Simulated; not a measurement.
# BeB3N3: what a guessed cell relaxes into, part 2 of 3

Where does this trial cell of BeB3N3 go when cell and atoms are let free?

DFT PBE, scalar-relativistic, plane waves, PAW. Earlier steps stand in the parts before.

### 3 A loose first relaxation

File input.yaml:

```yaml
crystal:
  lattice:
    - [3.76357258, 0.0, 0.0]
    - [-1.88178629, 3.25934946, 0.0]
    - [0.0, 0.0, 4.31551172]
  atoms:
    - { symbol: Be, position: [0.0, 0.0, 0.79026673] }
    - { symbol: B, position: [0.0, 0.0, 0.20209298] }
    - { symbol: B, position: [0.33333333, 0.66666667, 0.81103518] }
    - { symbol: B, position: [0.66666667, 0.33333333, 0.81103518] }
    - { symbol: "N", position: [0.5, 0.0, 0.60642413] }
    - { symbol: "N", position: [0.0, 0.5, 0.60642413] }
    - { symbol: "N", position: [0.5, 0.5, 0.60642413] }
basis:
  ecutwfc: 420
kpoints:
  mp_grid: { grid: [6, 6, 4] }
hamiltonian:
  xc: pbe
scf:
  occupations: { method: gaussian, width: 0.1 }
  lower_state_search: "off"
output:
  forces: true
  stress: true
  eigenvalues: true
relax:
  adjacent_minimum: "off"
  f_tol: 0.04
  max_steps: 70
  cell: { stress_tol: 0.4 }
```

Run with:

```bash
$ dft run input.yaml --threads 1 --pin off --max-ram 2048MiB --backend cpu --events-out ev --progress --plain --runs-dir out
```

Standard output:

```text
Warning: RAYON_NUM_THREADS=1 ignored (pool sized by the plan → 1); use --threads N
Engine: dft, x86_64-unknown-linux-gnu
Pseudopotentials: kind: paw
Pseudopotential: Be, paw, valence charge 2, recommended cutoff 420 eV (normal), Be.paw
Pseudopotential: B, paw, valence charge 3, recommended cutoff 420 eV (normal), B.paw
Pseudopotential: N, paw, valence charge 5, recommended cutoff 420 eV (normal), N.paw
Functional definition: PBE
  parameter kappa = 0.804
  parameter beta = 0.06672455060314922
  exchange = pbe_x(kappa = kappa, mu = beta*pi^2/3)
  correlation = pbe_c(beta = beta)
Crystal: 7 atoms, lattice volume = 52.938 Å³
Basis set: ecut = 420 eV, 1035 PW (Γ), exchange–correlation on 54×54×60 points (8 copies of the dense FFT grid, shifted against one another)
Bands: 20, of which v1, the nominal top of the filled ones, is band 13 counted from 1 (12 counted from 0)
Symmetry: 12 space group operations
Space group: P6mm (ITA 183), of the structure as read, at distance tolerance 3.8e-5 Å
k-points: 21 of 144 (time reversal used)
Non-local potential: Be, projectors of the file, l = 0: 2, l = 1: 2, l = 2: 1
Non-local potential: B, projectors of the file, l = 0: 2, l = 1: 2, l = 2: 1
Non-local potential: N, projectors of the file, l = 0: 2, l = 1: 2, l = 2: 1
PAW form: soft (Blöchl's): semilocal exchange-correlation on the pseudo side does not see the compensation charge
PAW one-centre angular grid: Be, 110 points (default); XC on 64 Gauss nodes
PAW one-centre angular grid: B, 110 points (default); XC on 64 Gauss nodes
PAW one-centre angular grid: N, 110 points (default); XC on 64 Gauss nodes
Initial density: superposition of atomic densities (neutral atoms: chi_scale 0, normalization atom), corrected by the library's trained network
Initial wavefunctions: pseudopotential atomic-orbital guess
Functional: x = pbe(κ = 0.804, μ = 0.2195149727645171), c = pbe(β = 0.06672455060314922)
SCF iter   1: F=—  HF=-1695.096797 eV  |F-HF|=—  |Δ(HF+E_count)|=         —  Δρ=2.00e-2  dr2=3.53e-1  ethr=1.77e-3  ⟨swp⟩=6.9  Hψ=2447  notcnv=0
preconditioner: auto → Resta (q_TF=auto, 2.423 Å⁻¹)  ε∞=5.4  [insulator: Δε(μ)=0.193 eV  Ē_g=12.347 eV  σ=0.100 eV  W_gap=0.70  n_scr=20 (ndim 8)  ℏωp=26.0 eV  f_vac=0.000  D(μ)=0.76/eV (n_scr^D=2)  ε∞_Penn≈5.4]
SCF iter   2: F=—  HF=-1695.043181 eV  |F-HF|=—  |Δ(HF+E_count)|=   5.36e-2  Δρ=9.71e-3  dr2=1.06e-1  ethr=1.36e-3  ⟨swp⟩=1.0  Hψ=589  notcnv=0  defer=12
SCF iter   3: F=—  HF=-1695.019649 eV  |F-HF|=—  |Δ(HF+E_count)|=   2.35e-2  Δρ=1.51e-3  dr2=2.61e-3  ethr=4.08e-4  ⟨swp⟩=2.2  Hψ=580  notcnv=0  defer=20
SCF iter   4: F=—  HF=-1695.019147 eV  |F-HF|=—  |Δ(HF+E_count)|=   5.02e-4  Δρ=4.60e-4  dr2=1.03e-4  ethr=1.00e-5  ⟨swp⟩=2.6  Hψ=661  notcnv=0  defer=22
SCF iter   5: F=—  HF=-1695.019143 eV  |F-HF|=—  |Δ(HF+E_count)|=   3.97e-6  Δρ=9.71e-5  dr2=5.80e-6  ethr=3.95e-7  ⟨swp⟩=2.7  Hψ=636  notcnv=0  defer=22
SCF iter   6: F=—  HF=-1695.019125 eV  |F-HF|=—  |Δ(HF+E_count)|=   1.78e-5  Δρ=2.17e-5  dr2=2.01e-7  ethr=2.23e-8  ⟨swp⟩=2.2  Hψ=574  notcnv=0  defer=23
SCF iter   7: F=-1695.019126 eV  HF=-1695.019126 eV  |F-HF|=5.74e-9  |Δ(HF+E_count)|=   1.39e-7  Δρ=4.73e-6  dr2=1.29e-8  ethr=3.85e-10  ⟨swp⟩=9.1  Hψ=1964  notcnv=0
SCF 1 converged in 7 iterations: F = -1695.019126 eV  dr2 = 1.29e-8
relax step   1: F+E_penalty+E_count = -1695.01912563 eV  Δ(F+E_penalty+E_count) = +0.000e0 eV  max|allowed force component| = 4.048e0 eV/Å  Δτ_max = 0.0000 Å  P = +75.272 GPa  Ω = 52.938 Å³  (7 SCF iters, dr2 threshold 1.00e-7 eV, accepted)
Crystal: 7 atoms, lattice volume = 57.707 Å³
Basis set: ecut = 420 eV, 1143 PW (Γ), exchange–correlation on 54×54×60 points (8 copies of the dense FFT grid, shifted against one another)
Initial density: handed on by an earlier stage of this run
Initial wavefunctions: those handed on with the density
iter 1 solved again at ethr=2.17e-3 eV; its pass at ethr=3.10e-3 eV (dr2=5.63e-1 eV) is discarded
SCF iter   1: F=—  HF=-1697.973106 eV  |F-HF|=—  |Δ(HF+E_count)|=         —  Δρ=2.41e-2  dr2=5.61e-1  ethr=2.17e-3  ⟨swp⟩=1.0  Hψ=2813  notcnv=0
preconditioner: auto → Resta (q_TF=auto, 2.389 Å⁻¹)  ε∞=5.8  [insulator: Δε(μ)=0.123 eV  Ē_g=11.367 eV  σ=0.100 eV  W_gap=0.54  n_scr=20 (ndim 8)  ℏωp=24.9 eV  f_vac=0.000  D(μ)=1.66/eV (n_scr^D=8)  ε∞_Penn≈5.8]
SCF iter   2: F=—  HF=-1697.866043 eV  |F-HF|=—  |Δ(HF+E_count)|=   1.07e-1  Δρ=1.08e-2  dr2=1.23e-1  ethr=2.16e-3  ⟨swp⟩=2.0  Hψ=541  notcnv=0
SCF iter   3: F=—  HF=-1697.836780 eV  |F-HF|=—  |Δ(HF+E_count)|=   2.93e-2  Δρ=2.27e-3  dr2=3.16e-3  ethr=4.71e-4  ⟨swp⟩=2.9  Hψ=794  notcnv=0  defer=7
SCF iter   4: F=—  HF=-1697.836394 eV  |F-HF|=—  |Δ(HF+E_count)|=   3.85e-4  Δρ=5.10e-4  dr2=2.09e-4  ethr=1.21e-5  ⟨swp⟩=2.7  Hψ=705  notcnv=0  defer=7
SCF iter   5: F=—  HF=-1697.836371 eV  |F-HF|=—  |Δ(HF+E_count)|=   2.34e-5  Δρ=1.43e-4  dr2=1.25e-5  ethr=8.05e-7  ⟨swp⟩=2.8  Hψ=689  notcnv=0  defer=7
SCF iter   6: F=—  HF=-1697.836379 eV  |F-HF|=—  |Δ(HF+E_count)|=   7.59e-6  Δρ=3.97e-5  dr2=9.84e-7  ethr=4.81e-8  ⟨swp⟩=2.0  Hψ=573  notcnv=0  defer=7
SCF iter   7: F=-1697.836379 eV  HF=-1697.836379 eV  |F-HF|=2.15e-8  |Δ(HF+E_count)|=   7.31e-7  Δρ=8.45e-6  dr2=3.59e-8  ethr=2.69e-9  ⟨swp⟩=6.9  Hψ=1870  notcnv=0
SCF 2 converged in 7 iterations: F = -1697.836379 eV  dr2 = 3.59e-8
relax step   2: F+E_penalty+E_count = -1697.83637925 eV  Δ(F+E_penalty+E_count) = -2.817e0 eV  max|allowed force component| = 1.398e0 eV/Å  Δτ_max = 0.0425 Å  P = +40.836 GPa  Ω = 57.707 Å³  energy of the carried Pulay correction = -1.463e-2 eV  (7 SCF iters, dr2 threshold 7.00e-7 eV, accepted)
Crystal: 7 atoms, lattice volume = 62.184 Å³
Basis set: ecut = 420 eV, 1191 PW (Γ), exchange–correlation on 54×54×60 points (8 copies of the dense FFT grid, shifted against one another)
iter 1 solved again at ethr=1.61e-3 eV; its pass at ethr=3.10e-3 eV (dr2=4.18e-1 eV) is discarded
SCF iter   1: F=—  HF=-1699.791939 eV  |F-HF|=—  |Δ(HF+E_count)|=         —  Δρ=2.06e-2  dr2=4.20e-1  ethr=1.61e-3  ⟨swp⟩=1.0  Hψ=2766  notcnv=0
preconditioner: auto → Kerker (q_TF=auto, 2.359 Å⁻¹)  [metal: Δε(μ)=0.069 eV  Ē_g=10.919 eV  σ=0.100 eV  W_gap=0.37  n_scr=20 (ndim 8)  ℏωp=24.0 eV  f_vac=0.000  D(μ)=3.39/eV (n_scr^D=28)]
SCF iter   2: F=—  HF=-1699.720504 eV  |F-HF|=—  |Δ(HF+E_count)|=   7.14e-2  Δρ=1.09e-2  dr2=1.15e-1  ethr=1.61e-3  ⟨swp⟩=1.0  Hψ=420  notcnv=0
SCF iter   3: F=—  HF=-1699.692388 eV  |F-HF|=—  |Δ(HF+E_count)|=   2.81e-2  Δρ=2.04e-3  dr2=2.85e-3  ethr=4.44e-4  ⟨swp⟩=3.0  Hψ=729  notcnv=0
SCF iter   4: F=—  HF=-1699.692342 eV  |F-HF|=—  |Δ(HF+E_count)|=   4.60e-5  Δρ=6.14e-4  dr2=2.25e-4  ethr=1.10e-5  ⟨swp⟩=1.5  Hψ=552  notcnv=0
SCF iter   5: F=—  HF=-1699.692314 eV  |F-HF|=—  |Δ(HF+E_count)|=   2.73e-5  Δρ=1.09e-4  dr2=1.09e-5  ethr=8.64e-7  ⟨swp⟩=2.8  Hψ=701  notcnv=0
SCF iter   6: F=-1699.692317 eV  HF=-1699.692317 eV  |F-HF|=9.48e-8  |Δ(HF+E_count)|=   2.66e-6  Δρ=3.09e-5  dr2=4.66e-7  ethr=2.69e-9  ⟨swp⟩=4.6  Hψ=2164  notcnv=0
SCF 3 converged in 6 iterations: F = -1699.692317 eV  dr2 = 4.66e-7
relax step   3: F+E_penalty+E_count = -1699.69231713 eV  Δ(F+E_penalty+E_count) = -1.856e0 eV  max|allowed force component| = 2.250e0 eV/Å  Δτ_max = 0.0604 Å  P = +19.911 GPa  Ω = 62.184 Å³  energy of the carried Pulay correction = -2.727e-2 eV  (6 SCF iters, dr2 threshold 7.00e-7 eV, accepted)
[... from here on, the SCF cycles and remarks between the steps are left out ...]
relax step   4: F+E_penalty+E_count = -1701.64638560 eV  Δ(F+E_penalty+E_count) = -1.954e0 eV  max|allowed force component| = 4.580e0 eV/Å  Δτ_max = 0.0636 Å  P = +8.145 GPa  Ω = 65.975 Å³  energy of the carried Pulay correction = -3.723e-2 eV  (6 SCF iters, dr2 threshold 7.00e-7 eV, accepted)
relax step   5: F+E_penalty+E_count = -1703.92005536 eV  Δ(F+E_penalty+E_count) = -2.274e0 eV  max|allowed force component| = 5.301e0 eV/Å  Δτ_max = 0.0603 Å  P = +1.504 GPa  Ω = 69.262 Å³  energy of the carried Pulay correction = -4.538e-2 eV  (7 SCF iters, dr2 threshold 7.00e-7 eV, accepted)
relax step   6: F+E_penalty+E_count = -1706.38270587 eV  Δ(F+E_penalty+E_count) = -2.463e0 eV  max|allowed force component| = 3.467e0 eV/Å  Δτ_max = 0.1288 Å  P = -3.158 GPa  Ω = 73.697 Å³  energy of the carried Pulay correction = -5.572e-2 eV  (7 SCF iters, dr2 threshold 7.00e-7 eV, accepted)
relax step   7: F+E_penalty+E_count = -1707.61756833 eV  Δ(F+E_penalty+E_count) = -1.235e0 eV  max|allowed force component| = 8.107e-1 eV/Å  Δτ_max = 0.2000 Å  P = -4.017 GPa  Ω = 75.386 Å³  energy of the carried Pulay correction = -5.947e-2 eV  (6 SCF iters, dr2 threshold 7.00e-7 eV, accepted)
relax step   8: F+E_penalty+E_count = -1707.79305760 eV  Δ(F+E_penalty+E_count) = -1.755e-1 eV  max|allowed force component| = 2.244e-1 eV/Å  Δτ_max = 0.2000 Å  P = +2.607 GPa  Ω = 72.787 Å³  energy of the carried Pulay correction = -5.365e-2 eV  (6 SCF iters, dr2 threshold 7.00e-7 eV, accepted)
relax step   9: F+E_penalty+E_count = -1707.87000420 eV  Δ(F+E_penalty+E_count) = -7.695e-2 eV  max|allowed force component| = 3.772e-1 eV/Å  Δτ_max = 0.1983 Å  P = +0.732 GPa  Ω = 72.375 Å³  energy of the carried Pulay correction = -5.271e-2 eV  (6 SCF iters, dr2 threshold 7.00e-7 eV, accepted)
relax step  10: F+E_penalty+E_count = -1707.92417867 eV  Δ(F+E_penalty+E_count) = -5.417e-2 eV  max|allowed force component| = 1.936e-1 eV/Å  Δτ_max = 0.1960 Å  P = +0.179 GPa  Ω = 72.582 Å³  energy of the carried Pulay correction = -5.318e-2 eV  (6 SCF iters, dr2 threshold 7.00e-7 eV, accepted)
relax step  11: F+E_penalty+E_count = -1707.94171026 eV  Δ(F+E_penalty+E_count) = -1.753e-2 eV  max|allowed force component| = 1.699e-1 eV/Å  Δτ_max = 0.1941 Å  P = +0.777 GPa  Ω = 72.433 Å³  energy of the carried Pulay correction = -5.284e-2 eV  (6 SCF iters, dr2 threshold 7.00e-7 eV, accepted)
relax step  12: F+E_penalty+E_count = -1707.94490042 eV  Δ(F+E_penalty+E_count) = -3.190e-3 eV  max|allowed force component| = 2.231e-1 eV/Å  Δτ_max = 0.0544 Å  P = +0.015 GPa  Ω = 72.610 Å³  energy of the carried Pulay correction = -5.325e-2 eV  (6 SCF iters, dr2 threshold 7.00e-7 eV, accepted)
relax step  13: F+E_penalty+E_count = -1707.94580656 eV  Δ(F+E_penalty+E_count) = -9.061e-4 eV  max|allowed force component| = 7.311e-3 eV/Å  Δτ_max = 0.0138 Å  P = -0.003 GPa  Ω = 72.697 Å³  energy of the carried Pulay correction = -5.345e-2 eV  (6 SCF iters, dr2 threshold 7.00e-7 eV, accepted)
relax step  14: F+E_penalty+E_count = -1708.96333438 eV  Δ(F+E_penalty+E_count) = -1.018e0 eV  max|allowed force component| = 3.449e-2 eV/Å  Δτ_max = 0.0000 Å  P = +9.953 GPa  Ω = 72.697 Å³  stress off target by 1.38e1 GPa  SCF on the basis re-selected at this cell (its energy is not comparable with the rows above)  (8 SCF iters)
relax step  15: F+E_penalty+E_count = -1709.08443102 eV  Δ(F+E_penalty+E_count) = -1.211e-1 eV  max|allowed force component| = 3.617e-2 eV/Å  Δτ_max = 0.0118 Å  P = -0.149 GPa  Ω = 76.581 Å³  energy of the carried Pulay correction = -1.184e-2 eV  (6 SCF iters, dr2 threshold 7.00e-7 eV, accepted)
relax step  16: F+E_penalty+E_count = -1709.08471937 eV  Δ(F+E_penalty+E_count) = -2.884e-4 eV  max|allowed force component| = 8.760e-3 eV/Å  Δτ_max = 0.0147 Å  P = -0.030 GPa  Ω = 76.730 Å³  energy of the carried Pulay correction = -1.259e-2 eV  (6 SCF iters, dr2 threshold 7.00e-7 eV, accepted)
Basis set: ecut = 420 eV, 1495 PW (Γ), exchange–correlation on 72×72×50 points (8 copies of the dense FFT grid, shifted against one another)
iter 1 solved again at ethr=4.47e-6 eV; its pass at ethr=3.10e-3 eV (dr2=1.16e-3 eV) is discarded
SCF iter   1: F=—  HF=-1709.097405 eV  |F-HF|=—  |Δ(HF+E_count)|=         —  Δρ=2.83e-4  dr2=1.03e-5  ethr=4.47e-6  ⟨swp⟩=2.1  Hψ=3211  notcnv=0
eigensolver tolerance schedule: the retry pair's looser diagonalisation over-reported the residual by 111.65 of it (diagonalisation noise at 0.19 of the residual, at the tolerance the schedule requests for it); recorded, not acted on — ethr = c·dr2/N_el stays at c = 1.0e-1
preconditioner: auto → Kerker (q_TF=auto, 2.278 Å⁻¹)  [metal: Δε(μ)=0.034 eV  Ē_g=11.468 eV  σ=0.100 eV  W_gap=0.19  n_scr=20 (ndim 8)  ℏωp=21.6 eV  f_vac=0.008  D(μ)=2.51/eV (n_scr^D=20)]
SCF iter   2: F=—  HF=-1709.097382 eV  |F-HF|=—  |Δ(HF+E_count)|=   2.32e-5  Δρ=1.44e-4  dr2=2.04e-6  ethr=3.97e-8  ⟨swp⟩=2.4  Hψ=678  notcnv=0
SCF iter   3: F=—  HF=-1709.097399 eV  |F-HF|=—  |Δ(HF+E_count)|=   1.72e-5  Δρ=1.62e-5  dr2=5.16e-8  ethr=7.85e-9  ⟨swp⟩=2.0  Hψ=694  notcnv=0
iter 4 did not close the SCF: its close was put off for the readings that it lacked (scf_convergence_deferred on its scf_iter line)
SCF iter   4: F=-1709.097400 eV  HF=-1709.097400 eV  |F-HF|=1.97e-10  |Δ(HF+E_count)|=   1.37e-7  Δρ=1.65e-6  dr2=4.44e-9  ethr=1.98e-10  ⟨swp⟩=2.0  Hψ=695  notcnv=0
iter 5 did not close the SCF: its close was put off for the readings that it lacked (scf_convergence_deferred on its scf_iter line)
SCF iter   5: F=-1709.097400 eV  HF=-1709.097400 eV  |F-HF|=1.93e-10  |Δ(HF+E_count)|=  9.50e-10  Δρ=7.01e-7  dr2=1.05e-9  ethr=1.71e-11  ⟨swp⟩=1.6  Hψ=475  notcnv=0
SCF iter   6: F=-1709.097400 eV  HF=-1709.097400 eV  |F-HF|=1.50e-11  |Δ(HF+E_count)|=  4.04e-10  Δρ=1.57e-7  dr2=2.92e-11  ethr=4.03e-12  ⟨swp⟩=2.1  Hψ=1420  notcnv=0
SCF 17 converged in 6 iterations: F = -1709.097400 eV  dr2 = 2.92e-11
relax step  17: F+E_penalty+E_count = -1709.09739956 eV  Δ(F+E_penalty+E_count) = -1.268e-2 eV  max|allowed force component| = 8.490e-3 eV/Å  Δτ_max = 0.0000 Å  P = +0.006 GPa  Ω = 76.730 Å³  stress off target by 3.26e-2 GPa  SCF on the basis re-selected at this cell (its energy is not comparable with the rows above)  (6 SCF iters)
basis re-selected at this cell: Δ(F+E_penalty+E_count) = -1.268e-2 eV, ΔP = +0.036 GPa vs the last step (what re-selecting the basis moved, of the pressure what is left beyond the Pulay correction that the steps carried, after the strain that the cell walked since its last selection, with what the two solves' SCF thresholds leave and, on support functions, any second-order correction that the steps lacked; it is no measure of the basis error at this ecutwfc). The dense FFT grid was sized anew with the basis: this SCF ran on 36×36×25 points, the steps before it on 32×32×25, so part of this shift can come from that change (see relax.cell in the input reference). This SCF's stress stands 3.26e-2 GPa from its target on what of the cell is left free (relax.cell.stress_tol is 4.00e-1 GPa) and its largest allowed force component is 8.49e-3 eV/Å (relax.f_tol is 4.00e-2 eV/Å): within both
SCF converged after 6 iterations
Free energy (F): -1709.097400 eV
Harris-Foulkes:  -1709.097400 eV  (|F-HF|=1.50e-11)
Internal energy: -1709.084849 eV  (E = F + TS)
E sigma→0 (E₀):  -1709.091124 eV
Entropy (-TS):   -0.012550 eV (-1.793 meV/atom)
Fermi energy:    3.755229 eV
--- Per-component energies (eV) ---
  E_band       = -79.837164
  E_kinetic    = 545.038403
  E_local      = -1132.592620  (includes V_loc(G=0)·N_el)
  E_nonlocal   = 182.856196
  E_hartree    = 372.836029
  E_xc         = -288.183173
  E_vxc        = -353.088266  (∫ρ·V_xc dr)
  E_paw        = -677.953248  (= ΣΔE_a)
  E_vpaw       = -67.723333  (= ΣTr[D̂ρ^β])
  E_aug_tail   = 0.000283  (compensation charges beyond the density's cutoff)
  E_ewald      = -711.086718
  E_smearing   = -0.012550  (= −TS)
  E_closure    = -0.000000  (closes the sum)
  Σ components = -1709.097400   (vs F -1709.097400, Δ=0.00e0)
--- Forces (eV/Å), atoms counted from 1 ---
  atom   1  Be    -0.00000000     0.00000000    -0.00849051
  atom   2  B      0.00000000    -0.00000000     0.00670907
  atom   3  B      0.00000000    -0.00000000    -0.00626624
  atom   4  B      0.00000000     0.00000000    -0.00626624
  atom   5  N     -0.00000000    -0.00000000     0.00477058
  atom   6  N      0.00000000     0.00000000     0.00477058
  atom   7  N      0.00000000     0.00000000     0.00477058
  max |Σ_I F_I| component: 2.19e-6 eV/Å
--- Stress (GPa, compression-positive) ---
       -0.007666      -0.000000      -0.000000
       -0.000000      -0.007666      -0.000000
       -0.000000      -0.000000       0.032558
  P = ⅓ Tr σ = 0.0057 GPa (0.057 kbar)
--- Band table (eV; the first three rows and the last of 21) ---
  k-point 0: bands = ["-13.5684", "-10.6059", "-10.6059", "-6.4403", "-3.6936", "-3.6936", "-1.7009", "-0.6511", "1.4350", "1.4350", "2.5698", "3.3248", "3.3248", "4.8370", "7.3248", "7.4788", "7.4788", "9.4994", "11.7302", "11.8470"]
  k-point 1: bands = ["-13.5050", "-10.5769", "-10.5769", "-6.3907", "-3.6349", "-3.6349", "-2.2272", "-0.6076", "1.5869", "1.5869", "2.4185", "3.0119", "3.0119", "4.8516", "6.5544", "7.0231", "7.0231", "10.8742", "11.0545", "11.0545"]
  k-point 2: bands = ["-13.4395", "-10.5475", "-10.5475", "-6.3397", "-3.5758", "-3.5758", "-2.7181", "-0.4686", "1.7700", "1.7700", "2.1549", "2.7230", "2.7230", "4.8658", "5.9478", "6.4791", "6.4791", "10.6416", "10.6416", "13.0835"]
  k-point 20: bands = ["-12.3132", "-12.3132", "-10.7988", "-4.2271", "-4.2271", "-2.4747", "-2.1643", "-0.4690", "-0.4690", "0.0913", "2.4273", "2.4273", "3.1073", "4.0946", "6.9638", "6.9638", "9.3320", "9.3320", "10.4575", "10.4575"]
--- Relaxed structure (15 steps of the walk, 15 accepted, 2 SCFs on fresh bases) ---
  F+E_penalty+E_count = -1709.09739956 eV   max|allowed force component| = 8.490e-3 eV/Å   (the final SCF, on the basis selected at the relaxed cell)
  cell:  # Å, volume = 76.7299 Å³
    - [4.868162601939302, -1.1099943924899791e-32, 9.008650141947656e-34]
    - [-2.434081300969651, 4.215952483032788, 3.2973948057591313e-34]
    - [1.9660074615631323e-49, 7.37842539275278e-34, 3.7385535741708202]
  atoms:
    - { symbol: Be, position: [-1.5392242447126953e-35, 9.98892188099491e-35, 0.8953439663717916] }
    - { symbol: B, position: [-1.706519111807704e-35, 1.1255123246191436e-35, 0.398036512782006] }
    - { symbol: B, position: [0.3333333333333333, 0.6666666666666666, 0.6271925459889879] }
    - { symbol: B, position: [0.6666666666666666, 0.3333333333333333, 0.6271925459889879] }
    - { symbol: N, position: [0.49999999999999994, -6.753073947714883e-35, 0.628645629622742] }
    - { symbol: N, position: [-5.501028409735313e-35, 0.49999999999999994, 0.628645629622742] }
    - { symbol: N, position: [0.49999999999999994, 0.49999999999999994, 0.628645629622742] }
```

It took 29 s on 1 thread of Intel Xeon 6975P-C (Granite Rapids), shared host; peak memory 0.5 GiB.

Relaxation path:

| step | energy from step 1 (eV/cell) | largest force component (eV/Å) | pressure (GPa) | volume (Å³) |
| --- | --- | --- | --- | --- |
| 1 | 0.0000 | 4.0481 | 75.27 | 52.94 |
| 2 | -2.8173 | 1.3980 | 40.84 | 57.71 |
| 3 | -4.6732 | 2.2501 | 19.91 | 62.18 |
| 4 | -6.6273 | 4.5796 | 8.14 | 65.97 |
| 5 | -8.9009 | 5.3011 | 1.50 | 69.26 |
| 6 | -11.3636 | 3.4673 | -3.16 | 73.70 |
| 7 | -12.5984 | 0.8107 | -4.02 | 75.39 |
| 8 | -12.7739 | 0.2244 | 2.61 | 72.79 |
| 9 | -12.8509 | 0.3772 | 0.73 | 72.37 |
| 10 | -12.9051 | 0.1936 | 0.18 | 72.58 |
| 11 | -12.9226 | 0.1699 | 0.78 | 72.43 |
| 12 | -12.9258 | 0.2231 | 0.02 | 72.61 |
| 13 | -12.9267 | 0.0073 | 0.00 | 72.70 |
| 14 | -13.9442 | 0.0345 | 9.95 | 72.70 |
| 15 | -14.0653 | 0.0362 | -0.15 | 76.58 |
| 16 | -14.0656 | 0.0088 | -0.03 | 76.73 |
| 17 | -14.0783 | 0.0085 | 0.01 | 76.73 |

Step 1 is the start. Steps 14, 17 each repeat the geometry before them on a plane-wave basis chosen anew, so the energy can jump there without any move.

|  | before | after | change |
| --- | --- | --- | --- |
| a (Å) | 3.764 | 4.868 | +29.3 % |
| b (Å) | 3.764 | 4.868 | +29.3 % |
| c (Å) | 4.316 | 3.739 | -13.4 % |
| volume (Å³/atom) | 7.56 | 10.96 | +44.9 % |
| shortest distance (Å) | 1.400 | 1.405 | +0.4 % |
| space group (0.01 Å) | P6mm | P6mm | same |

Forces and stress were held to the start's 12 operations: a distortion of lower symmetry was not tested.

### 4 Coarse relaxation, continued

The end of the coarse run is made exact in the group found at a tolerance of 0.06 Å and reduced to its primitive cell.

File input.yaml:

```yaml
crystal:
  lattice:
    - [4.8681626019, 0.0, 0.0]
    - [-2.434081301, 4.215952483, 0.0]
    - [0.0, 0.0, 3.7385535742]
  atoms:
    - { symbol: Be, position: [0.0, 0.0, 0.8953439664] }
    - { symbol: B, position: [0.0, 0.0, 0.3980365128] }
    - { symbol: B, position: [0.3333333333, 0.6666666667, 0.627192546] }
    - { symbol: B, position: [0.6666666667, 0.3333333333, 0.627192546] }
    - { symbol: "N", position: [0.5, 0.0, 0.6286456296] }
    - { symbol: "N", position: [0.0, 0.5, 0.6286456296] }
    - { symbol: "N", position: [0.5, 0.5, 0.6286456296] }
basis:
  ecutwfc: 420
kpoints:
  mp_grid: { grid: [6, 6, 6] }
hamiltonian:
  xc: pbe
scf:
  occupations: { method: gaussian, width: 0.1 }
  lower_state_search: "off"
output:
  forces: true
  stress: true
  eigenvalues: true
relax:
  adjacent_minimum: "off"
  f_tol: 0.04
  max_steps: 70
  cell: { stress_tol: 0.4 }
```

Run with:

```bash
$ dft run input.yaml --threads 1 --pin off --max-ram 2048MiB --backend cpu --events-out ev --progress --plain --runs-dir out
```

Standard output, shortened:

```text
[...]
relax step   2: F+E_penalty+E_count = -1709.09798792 eV  Δ(F+E_penalty+E_count) = -7.407e-9 eV  max|allowed force component| = 6.475e-3 eV/Å  Δτ_max = 0.0000 Å  P = +0.010 GPa  Ω = 76.730 Å³  stress off target by 3.46e-2 GPa  SCF on the basis re-selected at this cell (its energy is not [...]
SCF converged after 6 iterations
Free energy (F): -1709.097988 eV
[...]
E sigma→0 (E₀):  -1709.091614 eV
[...]
    - { symbol: Be, position: [0.0, 0.0, 0.8953439664000001] }
    - { symbol: B, position: [0.0, 0.0, 0.3980365128000001] }
    - { symbol: B, position: [0.3333333333333333, 0.6666666666666669, 0.6271925460000001] }
    - { symbol: B, position: [0.6666666666666669, 0.33333333333333337, 0.6271925460000001] }
    - { symbol: N, position: [0.5, 4.0389678347315804e-28, 0.6286456296] }
    - { symbol: N, position: [-5.551115123125783e-17, 0.5000000000000001, 0.6286456296] }
    - { symbol: N, position: [0.5, 0.5000000000000002, 0.6286456296] }
```

Wall time 5.1 s (1 thread of Intel Xeon 6975P-C (Granite Rapids), shared host); peak memory 0.46 GiB.

(Part 2 of 3 ends here.)
